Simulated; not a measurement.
# k/cubic_perovskite: the cell at several levels of theory, part 3 of 3

The system is k/cubic_perovskite (cubic perovskite A host), a generated structure that needn't be the ground state.

Plane waves. The steps go on from the part before.

### 4 Relaxation with PBEsol

It starts from the cell of step 2.

Contents of input.yaml:

```yaml
crystal:
  lattice:
    - [3.9096203354, 0.0, 0.0]
    - [0.0, 3.9096203354, 0.0]
    - [0.0, 0.0, 7.8158655087]
  atoms:
    - { symbol: Ca, position: [0.0, 0.0, 0.0] }
    - { symbol: Ti, position: [0.5, 0.5, 0.2466813796] }
    - { symbol: O, position: [0.0, 0.5, 0.2444737448] }
    - { symbol: O, position: [0.5, 0.0, 0.2444737448] }
    - { symbol: O, position: [0.5, 0.5, 0.0] }
    - { symbol: Sr, position: [0.0, 0.0, 0.5] }
    - { symbol: Ti, position: [0.5, 0.5, 0.7533186204] }
    - { symbol: O, position: [0.0, 0.5, 0.7555262552] }
    - { symbol: O, position: [0.5, 0.0, 0.7555262552] }
    - { symbol: O, position: [0.5, 0.5, 0.5] }
kpoints:
  mp_grid: { grid: [6, 6, 4] }
hamiltonian:
  xc: pbesol
scf:
  occupations: { method: fermi_dirac, width: 0.02 }
relax:
  f_tol: 0.005
  cell: {}
```

Launch:

```sh
dft run input.yaml --threads 2 --pin off --max-ram 29491MiB --backend cpu --events-out ev --progress --plain --runs-dir out
```

The log of the run:

```text
Engine: dft, x86_64-unknown-linux-gnu
Pseudopotentials: kind: paw
Pseudopotential: Ca, paw, valence charge 10, recommended cutoff 420 eV (normal), Ca.paw
Pseudopotential: Ti, paw, valence charge 12, recommended cutoff 420 eV (normal), Ti.paw
Pseudopotential: O, paw, valence charge 6, recommended cutoff 420 eV (normal), O.paw
Pseudopotential: Sr, paw, valence charge 10, recommended cutoff 420 eV (normal), Sr.paw
Functional definition: PBEsol
  exchange = pbesol_x
  correlation = pbesol_c
Crystal: 10 atoms, lattice volume = 119.467 Å³
Basis set: ecut = 420 eV, 2355 PW (Γ), exchange–correlation on 54×54×108 points (8 copies of the dense FFT grid, shifted against one another)
Bands: 50, of which v1, the nominal top of the filled ones, is band 40 counted from 1 (39 counted from 0)
Symmetry: 16 space group operations
Space group: P4/mmm (ITA 123), of the structure as read, at distance tolerance 4.9e-5 Å
k-points: 30 of 144
Non-local potential: Ca, projectors of the file, l = 0: 3, l = 1: 2, l = 2: 2
Non-local potential: Ti, projectors of the file, l = 0: 3, l = 1: 2, l = 2: 3, l = 3: 1
Non-local potential: O, projectors of the file, l = 0: 2, l = 1: 2, l = 2: 1
Non-local potential: Sr, projectors of the file, l = 0: 3, l = 1: 2, l = 2: 2
PAW form: soft (Blöchl's): semilocal exchange-correlation on the pseudo side does not see the compensation charge
PAW frozen core: Ca, regenerated for the run's functional, and the local potential with it (the file was generated under x = pbe(κ = 0.804, μ = 0.2195149727645171), c = pbe(β = 0.06672455060314922))
PAW frozen core: Ti, regenerated for the run's functional, and the local potential with it (the file was generated under x = pbe(κ = 0.804, μ = 0.2195149727645171), c = pbe(β = 0.06672455060314922))
PAW frozen core: O, regenerated for the run's functional, and the local potential with it (the file was generated under x = pbe(κ = 0.804, μ = 0.2195149727645171), c = pbe(β = 0.06672455060314922))
PAW frozen core: Sr, regenerated for the run's functional, and the local potential with it (the file was generated under x = pbe(κ = 0.804, μ = 0.2195149727645171), c = pbe(β = 0.06672455060314922))
PAW one-centre angular grid: Ca, 110 points (default); XC on 64 Gauss nodes
PAW one-centre angular grid: Ti, 590 points (default); XC on 64 Gauss nodes
PAW one-centre angular grid: O, 110 points (default); XC on 64 Gauss nodes
PAW one-centre angular grid: Sr, 110 points (default); XC on 64 Gauss nodes
Initial density: superposition of atomic densities (neutral atoms: chi_scale 0, normalization atom), corrected by the library's trained network
Initial wavefunctions: pseudopotential atomic-orbital guess
Functional: x = pbesol(κ = 0.804, μ = 0.12345679012345678), c = pbesol(β = 0.046)
SCF iter   1: F=—  HF=-13615.633382 eV  |F-HF|=—  |Δ(HF+E_count)|=         —  Δρ=1.72e-2  dr2=3.04e-1  ethr=1.77e-3  ⟨swp⟩=9.4  Hψ=7196  notcnv=0  defer=8
preconditioner: auto → Resta (q_TF=auto, 2.552 Å⁻¹)  ε∞=5.4  [insulator: Δε(μ)=1.606 eV  Ē_g=12.506 eV  σ=0.020 eV  W_gap=1.00  n_scr=38 (ndim 8)  ℏωp=26.3 eV  f_vac=0.000  D(μ)=0.00/eV (n_scr^D=0)  ε∞_Penn≈5.4]
SCF iter   2: F=—  HF=-13615.570960 eV  |F-HF|=—  |Δ(HF+E_count)|=   6.24e-2  Δρ=3.90e-3  dr2=2.04e-2  ethr=3.80e-4  ⟨swp⟩=2.1  Hψ=2466  notcnv=0  defer=112
SCF iter   3: F=—  HF=-13615.567703 eV  |F-HF|=—  |Δ(HF+E_count)|=   3.26e-3  Δρ=1.21e-3  dr2=1.57e-3  ethr=2.55e-5  ⟨swp⟩=2.0  Hψ=2103  notcnv=0  defer=115
SCF iter   4: F=—  HF=-13615.567586 eV  |F-HF|=—  |Δ(HF+E_count)|=   1.17e-4  Δρ=1.54e-4  dr2=1.58e-5  ethr=1.97e-6  ⟨swp⟩=2.0  Hψ=1735  notcnv=0  defer=115
SCF iter   5: F=—  HF=-13615.567072 eV  |F-HF|=—  |Δ(HF+E_count)|=   5.14e-4  Δρ=3.19e-5  dr2=1.25e-6  ethr=1.97e-8  ⟨swp⟩=2.0  Hψ=2443  notcnv=0  defer=115
SCF iter   6: F=—  HF=-13615.567073 eV  |F-HF|=—  |Δ(HF+E_count)|=   1.16e-6  Δρ=9.36e-6  dr2=1.13e-7  ethr=1.25e-10  ⟨swp⟩=5.0  Hψ=5774  notcnv=0
SCF iter   7: F=-13615.567073 eV  HF=-13615.567073 eV  |F-HF|=8.23e-9  |Δ(HF+E_count)|=   4.65e-8  Δρ=3.75e-6  dr2=1.53e-8  ethr=1.25e-10  ⟨swp⟩=4.0  Hψ=4566  notcnv=0
SCF 1 converged in 7 iterations: F = -13615.567073 eV  dr2 = 1.53e-8
relax step   1: F+E_penalty+E_count = -13615.56707283 eV  Δ(F+E_penalty+E_count) = +0.000e0 eV  max|allowed force component| = 1.671e-2 eV/Å  Δτ_max = 0.0000 Å  P = -5.800 GPa  Ω = 119.467 Å³  (7 SCF iters, dr2 threshold 1.00e-7 eV, accepted)
Crystal: 10 atoms, lattice volume = 115.987 Å³
Basis set: ecut = 420 eV, 2281 PW (Γ), exchange–correlation on 54×54×108 points (8 copies of the dense FFT grid, shifted against one another)
Initial density: handed on by an earlier stage of this run
Initial wavefunctions: those handed on with the density
iter 1 solved again at ethr=1.29e-5 eV; its pass at ethr=3.10e-3 eV (dr2=1.04e-2 eV) is discarded
SCF iter   1: F=—  HF=-13615.653434 eV  |F-HF|=—  |Δ(HF+E_count)|=         —  Δρ=3.58e-3  dr2=1.07e-2  ethr=1.29e-5  ⟨swp⟩=2.8  Hψ=7052  notcnv=0  defer=2
preconditioner: auto → Resta (q_TF=auto, 2.565 Å⁻¹)  ε∞=5.4  [insulator: Δε(μ)=1.889 eV  Ē_g=12.790 eV  σ=0.020 eV  W_gap=1.00  n_scr=38 (ndim 8)  ℏωp=26.7 eV  f_vac=0.000  D(μ)=0.00/eV (n_scr^D=0)  ε∞_Penn≈5.4]
SCF iter   2: F=—  HF=-13615.651307 eV  |F-HF|=—  |Δ(HF+E_count)|=   2.13e-3  Δρ=1.12e-3  dr2=1.03e-3  ethr=1.29e-5  ⟨swp⟩=2.2  Hψ=2402  notcnv=0
SCF iter   3: F=—  HF=-13615.651248 eV  |F-HF|=—  |Δ(HF+E_count)|=   5.97e-5  Δρ=3.87e-4  dr2=1.35e-4  ethr=1.29e-6  ⟨swp⟩=2.4  Hψ=2101  notcnv=0
SCF iter   4: F=—  HF=-13615.650765 eV  |F-HF|=—  |Δ(HF+E_count)|=   4.82e-4  Δρ=6.69e-5  dr2=3.28e-6  ethr=1.69e-7  ⟨swp⟩=2.0  Hψ=2345  notcnv=0
iter 5 did not close the SCF: its close was put off for the readings that it lacked (scf_convergence_deferred on its scf_iter line)
SCF iter   5: F=-13615.650768 eV  HF=-13615.650768 eV  |F-HF|=5.36e-8  |Δ(HF+E_count)|=   2.55e-6  Δρ=1.13e-5  dr2=1.33e-7  ethr=4.10e-9  ⟨swp⟩=2.0  Hψ=2338  notcnv=0
SCF iter   6: F=-13615.650768 eV  HF=-13615.650768 eV  |F-HF|=1.54e-9  |Δ(HF+E_count)|=   9.37e-8  Δρ=3.65e-6  dr2=1.44e-8  ethr=1.66e-10  ⟨swp⟩=2.1  Hψ=5047  notcnv=0
SCF 2 converged in 6 iterations: F = -13615.650768 eV  dr2 = 1.44e-8
relax step   2: F+E_penalty+E_count = -13615.65076802 eV  Δ(F+E_penalty+E_count) = -8.370e-2 eV  max|allowed force component| = 1.959e-2 eV/Å  Δτ_max = 0.0039 Å  P = -0.488 GPa  Ω = 115.987 Å³  energy of the carried Pulay correction = +1.393e-2 eV  (6 SCF iters, dr2 threshold 1.00e-6 eV, accepted)
Crystal: 10 atoms, lattice volume = 115.676 Å³
iter 1 solved again at ethr=1.57e-7 eV; its pass at ethr=3.10e-3 eV (dr2=1.26e-4 eV) is discarded
SCF iter   1: F=—  HF=-13615.653064 eV  |F-HF|=—  |Δ(HF+E_count)|=         —  Δρ=3.56e-4  dr2=1.04e-4  ethr=1.57e-7  ⟨swp⟩=2.1  Hψ=6736  notcnv=0
preconditioner: auto → Resta (q_TF=auto, 2.566 Å⁻¹)  ε∞=5.4  [insulator: Δε(μ)=1.869 eV  Ē_g=12.794 eV  σ=0.020 eV  W_gap=1.00  n_scr=38 (ndim 8)  ℏωp=26.7 eV  f_vac=0.000  D(μ)=0.00/eV (n_scr^D=0)  ε∞_Penn≈5.4]
SCF iter   2: F=—  HF=-13615.652530 eV  |F-HF|=—  |Δ(HF+E_count)|=   5.34e-4  Δρ=1.08e-4  dr2=8.82e-6  ethr=1.31e-7  ⟨swp⟩=2.0  Hψ=2168  notcnv=0
SCF iter   3: F=—  HF=-13615.652530 eV  |F-HF|=—  |Δ(HF+E_count)|=   3.02e-7  Δρ=3.88e-5  dr2=1.19e-6  ethr=1.10e-8  ⟨swp⟩=2.2  Hψ=2045  notcnv=0
iter 4 did not close the SCF: its close was put off for the readings that it lacked (scf_convergence_deferred on its scf_iter line)
SCF iter   4: F=-13615.652530 eV  HF=-13615.652530 eV  |F-HF|=1.98e-8  |Δ(HF+E_count)|=   3.06e-7  Δρ=6.24e-6  dr2=3.02e-8  ethr=1.49e-9  ⟨swp⟩=2.0  Hψ=2335  notcnv=0
iter 5 did not close the SCF: its close was put off for the readings that it lacked (scf_convergence_deferred on its scf_iter line)
SCF iter   5: F=-13615.652530 eV  HF=-13615.652530 eV  |F-HF|=7.08e-10  |Δ(HF+E_count)|=   2.39e-8  Δρ=1.20e-6  dr2=1.40e-9  ethr=3.78e-11  ⟨swp⟩=2.0  Hψ=2360  notcnv=0
SCF iter   6: F=-13615.652530 eV  HF=-13615.652530 eV  |F-HF|=1.46e-11  |Δ(HF+E_count)|=   1.01e-9  Δρ=3.73e-7  dr2=1.35e-10  ethr=1.75e-12  ⟨swp⟩=1.0  Hψ=4124  notcnv=0
SCF 3 converged in 6 iterations: F = -13615.652530 eV  dr2 = 1.35e-10
relax step   3: F+E_penalty+E_count = -13615.65252985 eV  Δ(F+E_penalty+E_count) = -1.762e-3 eV  max|allowed force component| = 2.543e-3 eV/Å  Δτ_max = 0.0015 Å  P = +0.023 GPa  Ω = 115.676 Å³  energy of the carried Pulay correction = +1.519e-2 eV  (6 SCF iters, dr2 threshold 6.02e-7 eV, accepted)
Initial wavefunctions: pseudopotential atomic-orbital guess (no wavefunctions were taken with the density)
iter 1 solved again at ethr=3.57e-7 eV; its pass at ethr=3.10e-3 eV (dr2=2.86e-4 eV) is discarded
SCF iter   1: F=—  HF=-13615.640232 eV  |F-HF|=—  |Δ(HF+E_count)|=         —  Δρ=2.52e-4  dr2=1.07e-5  ethr=3.57e-7  ⟨swp⟩=4.1  Hψ=11381  notcnv=0
preconditioner: auto → Resta (q_TF=auto, 2.566 Å⁻¹)  ε∞=5.4  [insulator: Δε(μ)=1.866 eV  Ē_g=12.792 eV  σ=0.020 eV  W_gap=1.00  n_scr=38 (ndim 8)  ℏωp=26.7 eV  f_vac=0.000  D(μ)=0.00/eV (n_scr^D=0)  ε∞_Penn≈5.4]
SCF iter   2: F=—  HF=-13615.639740 eV  |F-HF|=—  |Δ(HF+E_count)|=   4.93e-4  Δρ=1.21e-4  dr2=2.14e-6  ethr=1.34e-8  ⟨swp⟩=2.0  Hψ=2692  notcnv=0
SCF iter   3: F=—  HF=-13615.639743 eV  |F-HF|=—  |Δ(HF+E_count)|=   3.31e-6  Δρ=2.55e-5  dr2=1.08e-7  ethr=2.68e-9  ⟨swp⟩=2.6  Hψ=2255  notcnv=0
SCF iter   4: F=—  HF=-13615.639743 eV  |F-HF|=—  |Δ(HF+E_count)|=   1.74e-7  Δρ=1.28e-6  dr2=1.05e-9  ethr=1.35e-10  ⟨swp⟩=2.0  Hψ=2114  notcnv=0
SCF iter   5: F=—  HF=-13615.639743 eV  |F-HF|=—  |Δ(HF+E_count)|=  3.09e-10  Δρ=2.96e-7  dr2=1.10e-10  ethr=1.32e-12  ⟨swp⟩=2.2  Hψ=2190  notcnv=0
SCF iter   6: F=-13615.639743 eV  HF=-13615.639743 eV  |F-HF|=5.46e-12  |Δ(HF+E_count)|=  7.28e-12  Δρ=8.93e-8  dr2=9.16e-12  ethr=1.00e-12  ⟨swp⟩=4.5  Hψ=4885  notcnv=0
SCF 4 converged in 6 iterations: F = -13615.639743 eV  dr2 = 9.16e-12
relax step   4: F+E_penalty+E_count = -13615.63974339 eV  Δ(F+E_penalty+E_count) = +1.279e-2 eV  max|allowed force component| = 2.531e-3 eV/Å  Δτ_max = 0.0000 Å  P = -0.176 GPa  Ω = 115.676 Å³  stress off target by 1.82e-1 GPa  SCF on the basis re-selected at this cell (its energy is not comparable with the rows above)  (6 SCF iters)
basis re-selected at this cell: Δ(F+E_penalty+E_count) = +1.279e-2 eV, ΔP = -0.199 GPa vs the last step (what re-selecting the basis moved, of the pressure what is left beyond the Pulay correction that the steps carried, after the strain that the cell walked since its last selection, with what the two solves' SCF thresholds leave and, on support functions, any second-order correction that the steps lacked; it is no measure of the basis error at this ecutwfc). This SCF's stress stands 1.82e-1 GPa from its target on what of the cell is left free (relax.cell.stress_tol is 5.00e-2 GPa) and its largest allowed force component is 2.53e-3 eV/Å (relax.f_tol is 5.00e-3 eV/Å): not within both, so this SCF does not close the relaxation
Crystal: 10 atoms, lattice volume = 115.570 Å³
iter 1 solved again at ethr=1.90e-8 eV; its pass at ethr=3.10e-3 eV (dr2=1.52e-5 eV) is discarded
SCF iter   1: F=—  HF=-13615.640738 eV  |F-HF|=—  |Δ(HF+E_count)|=         —  Δρ=1.23e-4  dr2=1.27e-5  ethr=1.90e-8  ⟨swp⟩=2.0  Hψ=6695  notcnv=0
preconditioner: auto → Resta (q_TF=auto, 2.566 Å⁻¹)  ε∞=5.4  [insulator: Δε(μ)=1.869 eV  Ē_g=12.798 eV  σ=0.020 eV  W_gap=1.00  n_scr=38 (ndim 8)  ℏωp=26.8 eV  f_vac=0.000  D(μ)=0.00/eV (n_scr^D=0)  ε∞_Penn≈5.4]
SCF iter   2: F=—  HF=-13615.640235 eV  |F-HF|=—  |Δ(HF+E_count)|=   5.03e-4  Δρ=3.27e-5  dr2=8.60e-7  ethr=1.58e-8  ⟨swp⟩=2.0  Hψ=2579  notcnv=0
SCF iter   3: F=—  HF=-13615.640235 eV  |F-HF|=—  |Δ(HF+E_count)|=  3.46e-10  Δρ=1.29e-5  dr2=1.46e-7  ethr=1.07e-9  ⟨swp⟩=2.4  Hψ=2151  notcnv=0
iter 4 did not close the SCF: its close was put off for the readings that it lacked (scf_convergence_deferred on its scf_iter line)
SCF iter   4: F=-13615.640235 eV  HF=-13615.640235 eV  |F-HF|=2.01e-9  |Δ(HF+E_count)|=   3.43e-8  Δρ=2.21e-6  dr2=3.40e-9  ethr=1.83e-10  ⟨swp⟩=2.0  Hψ=2353  notcnv=0
iter 5 did not close the SCF: its close was put off for the readings that it lacked (scf_convergence_deferred on its scf_iter line)
SCF iter   5: F=-13615.640235 eV  HF=-13615.640235 eV  |F-HF|=1.64e-11  |Δ(HF+E_count)|=   2.40e-9  Δρ=5.90e-7  dr2=3.13e-10  ethr=4.25e-12  ⟨swp⟩=2.0  Hψ=2191  notcnv=0
SCF iter   6: F=-13615.640235 eV  HF=-13615.640235 eV  |F-HF|=3.64e-12  |Δ(HF+E_count)|=  1.47e-10  Δρ=1.80e-7  dr2=3.07e-11  ethr=1.00e-12  ⟨swp⟩=1.0  Hψ=3690  notcnv=0
SCF 5 converged in 6 iterations: F = -13615.640235 eV  dr2 = 3.07e-11
relax step   5: F+E_penalty+E_count = -13615.64023531 eV  Δ(F+E_penalty+E_count) = -4.919e-4 eV  max|allowed force component| = 1.612e-3 eV/Å  Δτ_max = 0.0001 Å  P = -0.001 GPa  Ω = 115.570 Å³  energy of the carried Pulay correction = +4.332e-4 eV  (6 SCF iters, dr2 threshold 8.25e-8 eV, accepted)
iter 1 solved again at ethr=3.49e-7 eV; its pass at ethr=3.10e-3 eV (dr2=2.79e-4 eV) is discarded
SCF iter   1: F=—  HF=-13615.640282 eV  |F-HF|=—  |Δ(HF+E_count)|=         —  Δρ=1.54e-5  dr2=1.02e-7  ethr=3.49e-7  ⟨swp⟩=4.0  Hψ=11413  notcnv=0
eigensolver tolerance schedule: the retry pair's looser diagonalisation over-reported the residual by 2721.24 of it (diagonalisation noise at 0.44 of the residual, at the tolerance the schedule requests for it); recorded, not acted on — ethr = c·dr2/N_el stays at c = 1.0e-1
preconditioner: auto → Resta (q_TF=auto, 2.566 Å⁻¹)  ε∞=5.4  [insulator: Δε(μ)=1.868 eV  Ē_g=12.798 eV  σ=0.020 eV  W_gap=1.00  n_scr=38 (ndim 8)  ℏωp=26.8 eV  f_vac=0.000  D(μ)=0.00/eV (n_scr^D=0)  ε∞_Penn≈5.4]
SCF iter   2: F=—  HF=-13615.639779 eV  |F-HF|=—  |Δ(HF+E_count)|=   5.03e-4  Δρ=7.79e-6  dr2=2.64e-8  ethr=1.28e-10  ⟨swp⟩=3.5  Hψ=3666  notcnv=0
SCF iter   3: F=—  HF=-13615.639779 eV  |F-HF|=—  |Δ(HF+E_count)|=   2.58e-9  Δρ=4.97e-6  dr2=1.02e-8  ethr=3.30e-11  ⟨swp⟩=1.2  Hψ=1509  notcnv=0
SCF iter   4: F=—  HF=-13615.639779 eV  |F-HF|=—  |Δ(HF+E_count)|=   2.71e-9  Δρ=1.04e-6  dr2=7.94e-10  ethr=1.27e-11  ⟨swp⟩=1.8  Hψ=1586  notcnv=0
iter 5 did not close the SCF: its close was put off for the readings that it lacked (scf_convergence_deferred on its scf_iter line)
SCF iter   5: F=-13615.639779 eV  HF=-13615.639779 eV  |F-HF|=5.64e-11  |Δ(HF+E_count)|=  4.91e-11  Δρ=2.34e-7  dr2=7.50e-11  ethr=1.00e-12  ⟨swp⟩=2.0  Hψ=1834  notcnv=0
SCF iter   6: F=-13615.639779 eV  HF=-13615.639779 eV  |F-HF|=3.64e-12  |Δ(HF+E_count)|=  9.09e-12  Δρ=1.16e-7  dr2=9.19e-12  ethr=1.00e-12  ⟨swp⟩=3.3  Hψ=5022  notcnv=0
SCF 6 converged in 6 iterations: F = -13615.639779 eV  dr2 = 9.19e-12
relax step   6: F+E_penalty+E_count = -13615.63977912 eV  Δ(F+E_penalty+E_count) = +4.562e-4 eV  max|allowed force component| = 1.622e-3 eV/Å  Δτ_max = 0.0000 Å  P = -0.004 GPa  Ω = 115.570 Å³  stress off target by 6.91e-3 GPa  SCF on the basis re-selected at this cell (its energy is not comparable with the rows above)  (6 SCF iters)
basis re-selected at this cell: Δ(F+E_penalty+E_count) = +4.562e-4 eV, ΔP = -0.004 GPa vs the last step (what re-selecting the basis moved, of the pressure what is left beyond the Pulay correction that the steps carried, after the strain that the cell walked since its last selection, with what the two solves' SCF thresholds leave and, on support functions, any second-order correction that the steps lacked; it is no measure of the basis error at this ecutwfc). This SCF's stress stands 6.91e-3 GPa from its target on what of the cell is left free (relax.cell.stress_tol is 5.00e-2 GPa) and its largest allowed force component is 1.62e-3 eV/Å (relax.f_tol is 5.00e-3 eV/Å): within both
SCF converged after 6 iterations
Free energy (F): -13615.639779 eV
Harris-Foulkes:  -13615.639779 eV  (|F-HF|=3.64e-12)
Internal energy: -13615.639779 eV  (E = F + TS)
E sigma→0 (E₀):  -13615.639779 eV
Fermi energy:    10.666292 eV
--- Per-component energies (eV) ---
  E_band       = -475.517124
  E_kinetic    = 2124.274904
  E_local      = -4807.469601  (includes V_loc(G=0)·N_el)
  E_nonlocal   = 563.740980
  E_hartree    = 1721.448628
  E_xc         = -945.597147
  E_vxc        = -1145.997258  (∫ρ·V_xc dr)
  E_paw        = -6434.792298  (= ΣΔE_a)
  E_vpaw       = -652.978405  (= ΣTr[D̂ρ^β])
  E_aug_tail   = 0.015059  (compensation charges beyond the density's cutoff)
  E_ewald      = -5838.003941
  E_core_change = 0.743638  (= ΣΔE_core)
  E_smearing   = -0.000000  (= −TS)
  E_closure    = -0.000000  (closes the sum)
  Σ components = -13615.639779   (vs F -13615.639779, Δ=0.00e0)
--- Forces (eV/Å), atoms counted from 1 ---
  atom   1  Ca     0.00000000     0.00000000     0.00000000
  atom   2  Ti     0.00000000     0.00000000    -0.00162207
  atom   3  O      0.00000000     0.00000000    -0.00003306
  atom   4  O      0.00000000     0.00000000    -0.00003306
  atom   5  O      0.00000000     0.00000000     0.00000000
  atom   6  Sr    -0.00000000     0.00000000     0.00000000
  atom   7  Ti     0.00000000     0.00000000     0.00162207
  atom   8  O      0.00000000     0.00000000     0.00003306
  atom   9  O      0.00000000     0.00000000     0.00003306
  atom  10  O      0.00000000     0.00000000     0.00000000
  max |Σ_I F_I| component: 2.17e-19 eV/Å
--- Stress (GPa, compression-positive) ---
       -0.002955       0.000000       0.000000
        0.000000      -0.002955       0.000000
        0.000000       0.000000      -0.006911
  P = ⅓ Tr σ = -0.0043 GPa (-0.043 kbar)
--- Relaxed structure (4 steps of the walk, 4 accepted, 2 SCFs on fresh bases) ---
  F+E_penalty+E_count = -13615.63977912 eV   max|allowed force component| = 1.622e-3 eV/Å   (the final SCF, on the basis selected at the relaxed cell)
  cell:  # Å, volume = 115.5697 Å³
    - [3.8667487034168126, 0.0, 0.0]
    - [0.0, 3.8667487034168126, 0.0]
    - [0.0, 0.0, 7.729509478221097]
  atoms:
    - { symbol: Ca, position: [5.828979654127195e-34, -2.1046699550978636e-39, 5.201929514133735e-22] }
    - { symbol: Ti, position: [0.5, 0.5, 0.2469869486430685] }
    - { symbol: O, position: [-2.0711696227554346e-34, 0.5, 0.24477148650180064] }
    - { symbol: O, position: [0.5, -2.1046699550978636e-39, 0.24477148650180064] }
    - { symbol: O, position: [0.5, 0.5, 5.201929514133735e-22] }
    - { symbol: Sr, position: [1.566386182059036e-33, -5.021141178590618e-38, 0.5] }
    - { symbol: Ti, position: [0.5, 0.5, 0.7530130513569314] }
    - { symbol: O, position: [-3.056515962304966e-34, 0.5, 0.7552285134981995] }
    - { symbol: O, position: [0.5, -2.1046699550978636e-39, 0.7552285134981995] }
    - { symbol: O, position: [0.5, 0.5, 0.5] }
```

Wall time 21 s (2 threads of AMD EPYC 7R13 (Zen 3), shared host); peak memory 0.65 GiB.

Step by step:

| step | energy change (meV/atom) | largest force (eV/Å) | pressure (GPa) | volume (Å³/atom) |
| --- | --- | --- | --- | --- |
| 1 | 0.0 | 0.0167 | -5.80 | 11.947 |
| 2 | -8.4 | 0.0196 | -0.49 | 11.599 |
| 3 | -8.5 | 0.0025 | 0.02 | 11.568 |
| 4 | -7.3 | 0.0025 | -0.18 | 11.568 |
| 5 | -7.3 | 0.0016 | 0.00 | 11.557 |
| 6 | -7.3 | 0.0016 | 0.00 | 11.557 |

Step 4 solves the same cell on a plane-wave basis chosen anew, so the energy can jump there without a move.

The table lists every geometry solved, with passes on a fresh basis, whose energies don't compare exactly with the rows above.

```
                       before   after   change
                a (Å)   3.910   3.867  -1.10 %
                c (Å)   7.816   7.730  -1.10 %
     volume (Å³/atom)  11.947  11.557  -3.26 %
shortest distance (Å)   1.928   1.909  -0.98 %
          space group  P4/mmm  P4/mmm     same
```

### 5 Results

This closing draws on all 3 parts.

```
 level  a (Å)  c (Å)  volume (Å³/atom)  space group  SCF geometries
   PBE  3.910  7.816            11.947       P4/mmm               9
r2SCAN  3.880  7.756            11.678       P4/mmm               6
PBEsol  3.867  7.730            11.557       P4/mmm               6
```

From the start to the first minimum the volume moved by +7.9 %. The volume runs from PBEsol (least) to PBE (most), a spread of 3.4 %, or 1.1 % in length if all axes shared it alike.
